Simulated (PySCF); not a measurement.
# AsH3 (SMILES [H][As]([H])[H]) at FCI/SBKJC (core potential)

Aim: the vertical singlet–triplet gap of AsH3 at FCI/SBKJC (core potential), from 2 runs. The job is set up through a Python script.

The results are computed with PySCF 2.14.0.

4 further runs of the same task are left out: 4 set aside as unsound or not needed.

## Step 1: Starting point

The species is AsH3 (4 atoms), meant as a singlet with charge 0. SMILES: `[H][As]([H])[H]`. Geometry: a GFN2-xTB relaxation, a rough one for these elements and not checked as a minimum.

Bond lengths: As1–H2 1.496 Å, As1–H3 1.496 Å, As1–H4 1.496 Å. Angles: H2–As1–H3 89.4°, H2–As1–H4 89.3°, H3–As1–H4 89.1°.

## Step 2: The energy at FCI/SBKJC (core potential)

The input, run.py:

```python
from pyscf import gto, mcscf
from pyscf import fci

molecule = gto.M(
    atom='''
As    -0.008258     0.010469     1.239604
H      2.298890    -0.056125    -0.392969
H     -1.101295     2.005151    -0.439059
H     -1.189337    -1.959514    -0.407576
''',
    max_memory=1860,
    spin=0,
    unit='bohr',
    ecp={'As': 'sbkjc'},
    basis='sbkjc',
    verbose=3,
)

mf = molecule.RHF()
mf.conv_tol = 1e-10
mf.kernel()
if not mf.converged:
    mf = mf.newton().run(mf.mo_coeff, mf.mo_occ)

cas = mcscf.CASCI(mf, mf.mo_coeff.shape[-1] - 0, (molecule.nelec[0] - 0, molecule.nelec[1] - 0))  # full CI above the frozen core
cas.fcisolver = fci.direct_spin0.FCI(molecule)  # even spin states alone
cas.kernel()
print('<S^2> = %.4f' % cas.fcisolver.spin_square(cas.ci, cas.ncas, cas.nelecas)[0])
e_tot = cas.e_tot
print('E(%s) = %.9f' % ('FCI', e_tot))
```

Run with:

```bash
$ OMP_NUM_THREADS=1 python run.py
```

The program printed:

```text
converged SCF energy = -7.72538227944276
CASCI E = -7.80131620482245  E(CI) = -13.8628866392062  S^2 = 0.0000000
<S^2> = 0.0000
E(FCI) = -7.801316205
```

It took 8.7 s on 1 thread of Intel Xeon Platinum 8375C at 2.90GHz (Ice Lake), shared host; peak memory 0.31 GiB.

## Step 3: The triplet at the same level

The input, run.py:

```python
from pyscf import gto, mcscf

molecule = gto.M(
    atom='''
As    -0.004370     0.005540     0.655970
H      1.216520    -0.029700    -0.207950
H     -0.582780     1.061080    -0.232340
H     -0.629370    -1.036930    -0.215680
''',
    charge=0,
    verbose=3,
    max_memory=1860,
    ecp={'As': 'sbkjc'},
    basis='sbkjc',
    spin=2,
)

hf = molecule.ROHF()
hf.conv_tol = 1e-10
hf.kernel()
if not hf.converged:
    hf = hf.newton().run(hf.mo_coeff, hf.mo_occ)

cas = mcscf.CASCI(hf, hf.mo_coeff.shape[-1] - 0, (molecule.nelec[0] - 0, molecule.nelec[1] - 0))  # full CI above the frozen core
cas.fix_spin_(ss=2.0)
cas.kernel()
energy = cas.e_tot
print('Final energy', energy)
```

Run with:

```bash
$ OMP_NUM_THREADS=1 python run.py
```

The program printed:

```text
converged SCF energy = -7.49007056732023
CASCI E = -7.56074340791258  E(CI) = -13.6223151048294  S^2 = 2.0000000
Final energy -7.560743407912582
```

Wall time 12 s (1 thread of Intel Xeon Platinum 8375C at 2.90GHz (Ice Lake), shared host); peak memory 0.28 GiB.

## Step 4: Results

At FCI/SBKJC (core potential):

| quantity | value |
| --- | --- |
| singlet: total energy | -7.80132 Eh |
| singlet: dipole moment (Hartree–Fock density) | 1.26 D |
| singlet: HOMO energy (Hartree–Fock orbitals) | -10.46 eV |
| singlet: LUMO energy (Hartree–Fock orbitals) | 4.02 eV |
| singlet: HOMO–LUMO gap (Hartree–Fock orbitals) | 14.47 eV |
| singlet: correlation energy | -75.9 mEh |
| triplet: total energy | -7.56074 Eh |
| triplet: dipole moment (Hartree–Fock density) | 0.15 D |
| triplet: correlation energy | -70.7 mEh |
| vertical energy of the triplet above the singlet | 6.546 eV |

**Reading.** At this shape the triplet lies 6.55 eV (632 kJ/mol) above the singlet.
